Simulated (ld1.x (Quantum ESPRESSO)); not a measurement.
# Fe: generating and testing a PAW potential, part 2 of 2

Task: generate the file, and judge it by its errors in other configurations, its logarithmic derivatives, its ghosts and its cutoff.

ld1.x (Quantum ESPRESSO) 7.5; PBEsol, scalar-relativistic. Earlier steps stand in the parts before.

## (3) Configuration tests

The input, Fe.test.in:

```
 &input
   title='Fe', zed=26., rel=1, dft='PBESOL', iswitch=2,
   config='[Ar] 3d6 4s2 4p0'
 /
 &test
   file_pseudo='Fe.UPF', nconf=8,
   configts(1)='3s2 3p6 3d6 4s2 4p0',
   configts(2)='3s2 3p6 3d6 4s1 4p0',
   configts(3)='3s2 3p6 3d6 4s0 4p0',
   configts(4)='3s2 3p6 3d5 4s0 4p0',
   configts(5)='3s2 3p6 3d7 4s0 4p0',
   configts(6)='3s2 3p6 3d5 4s2 4p1',
   configts(7)='3s2 3p6 3d6 4s1.5 4p0',
   configts(8)='3s2 3p6 3d5 4s2 4p0'
 /
```

Launch:

```
$ ld1.x < Fe.test.in > Fe.test.out
```

Fe.test.out, the pseudopotential blocks, each with the warnings that came before it:

```text
     ---------------------- Testing the pseudopotential ----------------------

     Fe
     scalar relativistic calculation

     atomic number is 26.00   valence charge is 16.00
     dft =SLA  PW   PSX  PSC   lsd =0 sic =0 latt =0  beta=0.20 tr2=1.0E-14
     mesh =1191 r(mesh) = 101.18024 xmin = -7.00 dx = 0.01250

     n l     nl             e AE (Ry)        e PS (Ry)    De AE-PS (Ry)
     1 0     3S   1( 2.00)       -6.89168       -6.89163       -0.00006
     2 1     3P   1( 6.00)       -4.40434       -4.40429       -0.00005
     3 2     3D   1( 6.00)       -0.55338       -0.55335       -0.00004
     2 0     4S   1( 2.00)       -0.39031       -0.39030       -0.00001
     3 1     4P   1( 0.00)       -0.09549       -0.09549       -0.00000

     eps = 6.5E-15  iter = 22

     Etot =   -2542.526533 Ry,   -1271.263267 Ha,  -34592.835771 eV
     Etotps =  -326.200808 Ry,    -163.100404 Ha,   -4438.188091 eV

     Ekin =     280.353187 Ry,     140.176594 Ha,    3814.399432 eV
     Encl =    -708.688887 Ry,    -354.344444 Ha,   -9642.203522 eV
     Ehrt =     210.799665 Ry,     105.399833 Ha,    2868.075554 eV
     Ecxc =    -108.664773 Ry,     -54.332387 Ha,   -1478.459555 eV
     (Ecc =      -0.000477 Ry,      -0.000239 Ha,      -0.006496 eV)

     ---------------------- End of pseudopotential test ----------------------

     ---------------------- Testing the pseudopotential ----------------------

     Fe
     scalar relativistic calculation

     atomic number is 26.00   valence charge is 16.00
     dft =SLA  PW   PSX  PSC   lsd =0 sic =0 latt =0  beta=0.20 tr2=1.0E-14
     mesh =1191 r(mesh) = 101.18024 xmin = -7.00 dx = 0.01250

     n l     nl             e AE (Ry)        e PS (Ry)    De AE-PS (Ry)
     1 0     3S   1( 2.00)       -7.51873       -7.51564       -0.00309
     2 1     3P   1( 6.00)       -5.03237       -5.02940       -0.00298
     3 2     3D   1( 6.00)       -1.17477       -1.17260       -0.00217
     2 0     4S   1( 1.00)       -0.90596       -0.90626        0.00030
     3 1     4P   1( 0.00)       -0.53612       -0.53744        0.00132

     eps = 7.3E-15  iter = 22

     Etot =   -2541.883795 Ry,   -1270.941898 Ha,  -34584.090870 eV
     Etotps =  -325.557863 Ry,    -162.778932 Ha,   -4429.440378 eV
     dEtot_ae =       0.642738 Ry
     dEtot_ps =       0.642945 Ry,   Delta E=      -0.000207 Ry

     Ekin =     280.433371 Ry,     140.216685 Ha,    3815.490386 eV
     Encl =    -698.873686 Ry,    -349.436843 Ha,   -9508.660901 eV
     Ehrt =     201.196867 Ry,     100.598433 Ha,    2737.422827 eV
     Ecxc =    -108.314415 Ry,     -54.157207 Ha,   -1473.692691 eV
     (Ecc =      -0.000477 Ry,      -0.000239 Ha,      -0.006496 eV)

     ---------------------- End of pseudopotential test ----------------------

     ---------------------- Testing the pseudopotential ----------------------

     Fe
     scalar relativistic calculation

     atomic number is 26.00   valence charge is 16.00
     dft =SLA  PW   PSX  PSC   lsd =0 sic =0 latt =0  beta=0.20 tr2=1.0E-14
     mesh =1191 r(mesh) = 101.18024 xmin = -7.00 dx = 0.01250

     n l     nl             e AE (Ry)        e PS (Ry)    De AE-PS (Ry)
     1 0     3S   1( 2.00)       -8.24446       -8.23765       -0.00681  !
     2 1     3P   1( 6.00)       -5.75858       -5.75200       -0.00659  !
     3 2     3D   1( 6.00)       -1.88776       -1.88275       -0.00501  !
     2 0     4S   1( 0.00)       -1.46946       -1.46995        0.00048
     3 1     4P   1( 0.00)       -1.03466       -1.04659        0.01193  !

     eps = 3.5E-15  iter = 39

     Etot =   -2540.699320 Ry,   -1270.349660 Ha,  -34567.975261 eV
     Etotps =  -324.372855 Ry,    -162.186427 Ha,   -4413.317518 eV
     dEtot_ae =       1.827214 Ry
     dEtot_ps =       1.827953 Ry,   Delta E=      -0.000740 Ry

     Ekin =     279.910390 Ry,     139.955195 Ha,    3808.374866 eV
     Encl =    -687.085628 Ry,    -343.542814 Ha,   -9348.276200 eV
     Ehrt =     190.757584 Ry,      95.378792 Ha,    2595.389143 eV
     Ecxc =    -107.955200 Ry,     -53.977600 Ha,   -1468.805328 eV
     (Ecc =      -0.000477 Ry,      -0.000239 Ha,      -0.006496 eV)

     ---------------------- End of pseudopotential test ----------------------

     Warning: n=3, l=1 expected 1 nodes, found 2
     ---------------------- Testing the pseudopotential ----------------------

     Fe
     scalar relativistic calculation

     atomic number is 26.00   valence charge is 16.00
     dft =SLA  PW   PSX  PSC   lsd =0 sic =0 latt =0  beta=0.20 tr2=1.0E-14
     mesh =1191 r(mesh) = 101.18024 xmin = -7.00 dx = 0.01250

     n l     nl             e AE (Ry)        e PS (Ry)    De AE-PS (Ry)
     1 0     3S   1( 2.00)       -9.61863       -9.66976        0.05112  !
     2 1     3P   1( 6.00)       -7.11442       -7.16140        0.04699  !
     3 2     3D   1( 5.00)       -3.17346       -3.21629        0.04283  !
     2 0     4S   1( 0.00)       -2.27969       -2.28410        0.00441
     3 1     4P   1( 0.00)       -1.75335       -2.04994        0.29659  !

     eps = 6.5E-15  iter = 38

     Etot =   -2538.186606 Ry,   -1269.093303 Ha,  -34533.788044 eV
     Etotps =  -321.846235 Ry,    -160.923117 Ha,   -4378.941105 eV
     dEtot_ae =       4.339928 Ry
     dEtot_ps =       4.354573 Ry,   Delta E=      -0.014645 Ry

     Ekin =     268.251482 Ry,     134.125741 Ha,    3649.747337 eV
     Encl =    -655.386117 Ry,    -327.693058 Ha,   -8916.982384 eV
     Ehrt =     171.743342 Ry,      85.871671 Ha,    2336.687214 eV
     Ecxc =    -106.454942 Ry,     -53.227471 Ha,   -1448.393273 eV
     (Ecc =      -0.000477 Ry,      -0.000239 Ha,      -0.006496 eV)

     ---------------------- End of pseudopotential test ----------------------

     ---------------------- Testing the pseudopotential ----------------------

     Fe
     scalar relativistic calculation

     atomic number is 26.00   valence charge is 16.00
     dft =SLA  PW   PSX  PSC   lsd =0 sic =0 latt =0  beta=0.20 tr2=1.0E-14
     mesh =1191 r(mesh) = 101.18024 xmin = -7.00 dx = 0.01250

     n l     nl             e AE (Ry)        e PS (Ry)    De AE-PS (Ry)
     1 0     3S   1( 2.00)       -7.12003       -7.10463       -0.01540  !
     2 1     3P   1( 6.00)       -4.64562       -4.62932       -0.01630  !
     3 2     3D   1( 7.00)       -0.84291       -0.83481       -0.00810  !
     2 0     4S   1( 0.00)       -0.78389       -0.78931        0.00542  !
     3 1     4P   1( 0.00)       -0.44991       -0.45179        0.00188

     eps = 9.3E-15  iter = 22

     Etot =   -2542.041982 Ry,   -1271.020991 Ha,  -34586.243109 eV
     Etotps =  -325.706604 Ry,    -162.853302 Ha,   -4431.464108 eV
     dEtot_ae =       0.484552 Ry
     dEtot_ps =       0.494204 Ry,   Delta E=      -0.009652 Ry

     Ekin =     285.674807 Ry,     142.837403 Ha,    3886.803754 eV
     Encl =    -709.244471 Ry,    -354.622236 Ha,   -9649.762624 eV
     Ehrt =     206.828372 Ry,     103.414186 Ha,    2814.043359 eV
     Ecxc =    -108.965312 Ry,     -54.482656 Ha,   -1482.548597 eV
     (Ecc =      -0.000477 Ry,      -0.000239 Ha,      -0.006496 eV)

     ---------------------- End of pseudopotential test ----------------------

     ---------------------- Testing the pseudopotential ----------------------

     Fe
     scalar relativistic calculation

     atomic number is 26.00   valence charge is 16.00
     dft =SLA  PW   PSX  PSC   lsd =0 sic =0 latt =0  beta=0.20 tr2=1.0E-14
     mesh =1191 r(mesh) = 101.18024 xmin = -7.00 dx = 0.01250

     n l     nl             e AE (Ry)        e PS (Ry)    De AE-PS (Ry)
     1 0     3S   1( 2.00)       -7.44994       -7.36848       -0.08146  !
     2 1     3P   1( 6.00)       -4.94801       -4.86764       -0.08037  !
     3 2     3D   1( 5.00)       -1.03734       -0.96537       -0.07197  !
     2 0     4S   1( 2.00)       -0.55110       -0.52284       -0.02826  !
     3 1     4P   1( 1.00)       -0.19264       -0.20078        0.00814  !

     eps = 7.0E-15  iter = 77

     Etot =   -2541.881497 Ry,   -1270.940748 Ha,  -34584.059598 eV
     Etotps =  -325.571684 Ry,    -162.785842 Ha,   -4429.628417 eV
     dEtot_ae =       0.645037 Ry
     dEtot_ps =       0.629124 Ry,   Delta E=       0.015912 Ry

     Ekin =     275.287988 Ry,     137.643994 Ha,    3745.483880 eV
     Encl =    -697.167549 Ry,    -348.583775 Ha,   -9485.447728 eV
     Ehrt =     204.305179 Ry,     102.152590 Ha,    2779.713569 eV
     Ecxc =    -107.997301 Ry,     -53.998651 Ha,   -1469.378138 eV
     (Ecc =      -0.000477 Ry,      -0.000239 Ha,      -0.006496 eV)

     ---------------------- End of pseudopotential test ----------------------

     ---------------------- Testing the pseudopotential ----------------------

     Fe
     scalar relativistic calculation

     atomic number is 26.00   valence charge is 16.00
     dft =SLA  PW   PSX  PSC   lsd =0 sic =0 latt =0  beta=0.20 tr2=1.0E-14
     mesh =1191 r(mesh) = 101.18024 xmin = -7.00 dx = 0.01250

     n l     nl             e AE (Ry)        e PS (Ry)    De AE-PS (Ry)
     1 0     3S   1( 2.00)       -7.19123       -7.18978       -0.00145
     2 1     3P   1( 6.00)       -4.70440       -4.70300       -0.00139
     3 2     3D   1( 6.00)       -0.85084       -0.84984       -0.00100
     2 0     4S   1( 1.50)       -0.64014       -0.64028        0.00014
     3 1     4P   1( 0.00)       -0.30531       -0.30548        0.00017

     eps = 9.3E-15  iter = 29

     Etot =   -2542.269730 Ry,   -1271.134865 Ha,  -34589.341787 eV
     Etotps =  -325.943947 Ry,    -162.971974 Ha,   -4434.693319 eV
     dEtot_ae =       0.256803 Ry
     dEtot_ps =       0.256861 Ry,   Delta E=      -0.000058 Ry

     Ekin =     280.448702 Ry,     140.224351 Ha,    3815.698969 eV
     Encl =    -704.035998 Ry,    -352.017999 Ha,   -9578.897734 eV
     Ehrt =     206.137213 Ry,     103.068606 Ha,    2804.639659 eV
     Ecxc =    -108.493864 Ry,     -54.246932 Ha,   -1476.134213 eV
     (Ecc =      -0.000477 Ry,      -0.000239 Ha,      -0.006496 eV)

     ---------------------- End of pseudopotential test ----------------------

     ---------------------- Testing the pseudopotential ----------------------

     Fe
     scalar relativistic calculation

     atomic number is 26.00   valence charge is 16.00
     dft =SLA  PW   PSX  PSC   lsd =0 sic =0 latt =0  beta=0.20 tr2=1.0E-14
     mesh =1191 r(mesh) = 101.18024 xmin = -7.00 dx = 0.01250

     n l     nl             e AE (Ry)        e PS (Ry)    De AE-PS (Ry)
     1 0     3S   1( 2.00)       -7.99928       -8.03573        0.03645  !
     2 1     3P   1( 6.00)       -5.49753       -5.53091        0.03338  !
     3 2     3D   1( 5.00)       -1.58458       -1.61365        0.02906  !
     2 0     4S   1( 2.00)       -1.03486       -1.03464       -0.00021
     3 1     4P   1( 0.00)       -0.62423       -0.68135        0.05712  !

     eps = 8.3E-15  iter = 41

     Etot =   -2541.480352 Ry,   -1270.740176 Ha,  -34578.601748 eV
     Etotps =  -325.143088 Ry,    -162.571544 Ha,   -4423.797081 eV
     dEtot_ae =       1.046181 Ry
     dEtot_ps =       1.057720 Ry,   Delta E=      -0.011538 Ry

     Ekin =     272.782934 Ry,     136.391467 Ha,    3711.400896 eV
     Encl =    -684.798268 Ry,    -342.399134 Ha,   -9317.155086 eV
     Ehrt =     194.340413 Ry,      97.170207 Ha,    2644.136026 eV
     Ecxc =    -107.468168 Ry,     -53.734084 Ha,   -1462.178916 eV
     (Ecc =      -0.000477 Ry,      -0.000239 Ha,      -0.006496 eV)

     ---------------------- End of pseudopotential test ----------------------
```

The tests as a table, with energies relative to 3s2 3p6 3d6 4s2 4p0. A star marks tests that logged a warning.

```tsv
valence configuration	charge	ΔE all-electron (eV)	error AE − PS (meV)
3s2 3p6 3d6 4s1 4p0	+1	8.745	-2.8
3s2 3p6 3d6 4s0 4p0	+2	24.861	-10
3s2 3p6 3d5 4s0 4p0 *	+3	59.048	-199
3s2 3p6 3d7 4s0 4p0	+1	6.593	-131
3s2 3p6 3d5 4s2 4p1	0	8.776	+216
3s2 3p6 3d6 4s1.5 4p0	+0.5	3.494	-0.8
3s2 3p6 3d5 4s2 4p0	+1	14.234	-157
```

## (4) Scattering by logarithmic derivatives

Taken from the files of the generation run. The phase is arctan(r·u′/u) with u = r·R, unwrapped, with energies in Ry. A pole is an energy at which the radial function vanishes at the test radius. The pseudo phase is shifted by a multiple of π to meet the all-electron one at the reference energy. Levels narrower than the energy grid can be missing from the poles. Left out: p, where the overlap operator is not positive , so their phases aren't trusted. The last column is the largest difference on the grid between −1 and +1 Ry.

| channel | radius (bohr) | reference (Ry) | poles AE | poles PS | window around the reference with phases within 0.05 rad (Ry) | largest difference near zero (rad) |
| --- | --- | --- | --- | --- | --- | --- |
| s | 1.80 | -0.39 | -6.72 | -6.72 | the whole range | 0.000 |
| d | 1.80 | -0.55 | 0.10 | 0.10 | the whole range | 0.000 |

Phases (rad) along the scan:

```csv
E (Ry),s AE,s PS,d AE,d PS
-9.00,1.341,1.341,1.387,1.387
-8.52,1.323,1.323,1.381,1.381
-8.04,1.293,1.293,1.376,1.376
-7.56,1.220,1.220,1.370,1.370
-7.08,0.283,0.283,1.363,1.363
-6.60,-1.634,-1.634,1.355,1.355
-6.12,-1.729,-1.729,1.347,1.347
-5.64,-1.767,-1.767,1.337,1.337
-5.16,-1.793,-1.793,1.326,1.326
-4.68,-1.815,-1.815,1.313,1.313
-4.20,-1.837,-1.837,1.297,1.297
-3.72,-1.861,-1.861,1.277,1.277
-3.24,-1.887,-1.887,1.252,1.252
-2.76,-1.918,-1.918,1.218,1.218
-2.28,-1.957,-1.957,1.166,1.166
-1.80,-2.006,-2.005,1.075,1.075
-1.32,-2.070,-2.070,0.862,0.862
-0.84,-2.161,-2.161,-0.019,-0.019
-0.36,-2.295,-2.295,-1.273,-1.272
0.12,-2.504,-2.504,-1.579,-1.579
0.60,-2.837,-2.837,-1.704,-1.704
1.08,-3.296,-3.295,-1.785,-1.785
1.56,-3.739,-3.738,-1.856,-1.856
2.04,-4.048,-4.047,-1.931,-1.930
2.52,-4.242,-4.240,-2.022,-2.022
3.00,-4.367,-4.365,-2.151,-2.149
3.48,-4.452,-4.451,-2.351,-2.346
3.96,-4.514,-4.513,-2.688,-2.676
4.44,-4.561,-4.560,-3.205,-3.180
4.92,-4.599,-4.597,-3.725,-3.697
```

## (5) Plane-wave convergence, by spherical Bessel functions

This step uses the generator's waves and projectors in a separate script. Basis: spherical Bessel functions vanishing at 20 bohr, q² up to the cutoff; potential fixed at the reference.

No cutoffs are read. The overlap operator is not positive in p (lowest eigenvalue -7.547), so the test is not defined there. The ghost test is not conclusive.

## (6) Results

This closing draws on all 2 parts.

| quantity | value |
| --- | --- |
| cutoffs | not determined |
| bound ghosts | not determined |
| largest test error (AE − PS) | +216 meV, for 3s2 3p6 3d5 4s2 4p1 |
| largest phase difference near zero energy, channels read | 0.000 rad |
| lowest eigenvalue of the overlap (Bessel basis) | -7.547 (p) |
| density cutoff estimated by the generator | 291 Ry |

What this shows: The overlap operator is not positive definite in p, so a plane-wave run would break down once the basis is large enough. The worst unpolarised test, 3s2 3p6 3d5 4s2 4p1, is off by 216 meV on 8.8 eV; by total energies transferability rates as poor. No cutoffs are read. Ghosts could not be judged. Near zero energy the phases of the channels with partial waves that could be evaluated agree within 0.001 rad. These are tests on the free atom; a crystal test is still owed.

Timing: the calculation behind this took 2.1 s on one thread of Arm Neoverse V2. The machine was shared with other jobs.
